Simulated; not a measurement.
# Ge2Se2O: the cost of one run

Program: an electronic-structure code. Level of theory: DFT PBE+D3(BJ), scalar-relativistic, plane waves, PAW. These are calculated values, not measurements.

### Step 1. The starting structure

It takes space group Pmn2_1 (No. 31, orthorhombic). The conventional cell has a = 3.962 Å, b = 30.000 Å, c = 4.235 Å, α = 90.00°, β = 90.00°, γ = 90.00°. Ge (site symmetry m) is surrounded by 3 Se at 2.54 to 2.66 Å. Se (site symmetry m) has 3 Ge at 2.54 to 2.66 Å as nearest neighbours.

As a file:

```cif
data_structure
_symmetry_space_group_name_H-M 'Pmn2_1'
_symmetry_Int_Tables_number 31
_cell_length_a 3.9621
_cell_length_b 30.0000
_cell_length_c 4.2351
_cell_angle_alpha 90.000
_cell_angle_beta 90.000
_cell_angle_gamma 90.000
_cell_volume 503.40
loop_
_atom_site_label
_atom_site_type_symbol
_atom_site_symmetry_multiplicity
_atom_site_Wyckoff_symbol
_atom_site_fract_x
_atom_site_fract_y
_atom_site_fract_z
_atom_site_occupancy
Ge1 Ge 2 a 0.50000 0.54034 0.92938 1
Se1 Se 2 a 0.00000 0.54338 0.51062 1
```

This sheet was relaxed beforehand with the same method; its gap on the mesh is 1.35 eV.

### Step 2. Plan of the scan

Atoms count from 1 in the order of the input.

O is moved over the surface cell at a fixed height above a rigid substrate; the origin of the map has the adsorbate above Se3; the height is held at 2.50 Å.

- position of O5 along the first surface vector, from above Se3: 6 values from 0.000 to 0.833, periodic
- position of O5 along the second surface vector, from above Se3: 6 values from 0.000 to 0.833, periodic

Nothing else is relaxed. Points are written as (first, second).

The two vectors of the plane (Å): (4.235, 0.000, 0.000); (0.000, 3.962, 0.000).

### Step 3. Point (0/6, 1/6) of the map's two axes

The cell repeats along c, and a dipole correction in the vacuum removes the field between the copies.

input.yaml reads:

```yaml
crystal:
  lattice:
    - [4.2351072793, 0.0, 0.0]
    - [0.0, 3.9620833977, 0.0]
    - [0.0, 0.0, 19.7028722899]
  atoms:
    - { symbol: Ge, position: [0.0706158829, 0.25, 0.3304911327] }
    - { symbol: Ge, position: [0.5706158829, 0.75, 0.2076472734] }
    - { symbol: Se, position: [0.4893841171, 0.75, 0.3351223209] }
    - { symbol: Se, position: [0.9893841171, 0.25, 0.2030160852] }
    - { symbol: O, position: [0.4893841171, 0.9166666667, 0.4620073742], spin: 2.0 }
basis:
  ecutwfc: 420
kpoints:
  mp_grid: { grid: [6, 7, 1] }
hamiltonian:
  xc: pbe
  pseudopotentials: { kind: paw, paw: { folder: soft_1 } }
  dispersion: d3bj
scf:
  occupations: { method: gaussian, width: 0.05 }
output:
  forces: true
  eigenvalues: true
  populations: true
magnetization:
  spin_polarized: true
efield:
  axis: 3
  dipole_correction: true
  ramp_width: 0.04
```

Command:

```sh
$ dft run input.yaml --threads 2 --pin off --max-ram 6144MiB --backend cpu --events-out ev --progress --plain --runs-dir out
```

Q: Estimate wall time and peak memory on 2 threads of Intel Xeon 6975P-C (Granite Rapids), shared host.

About 40 s, with a peak of 0.83 GiB.
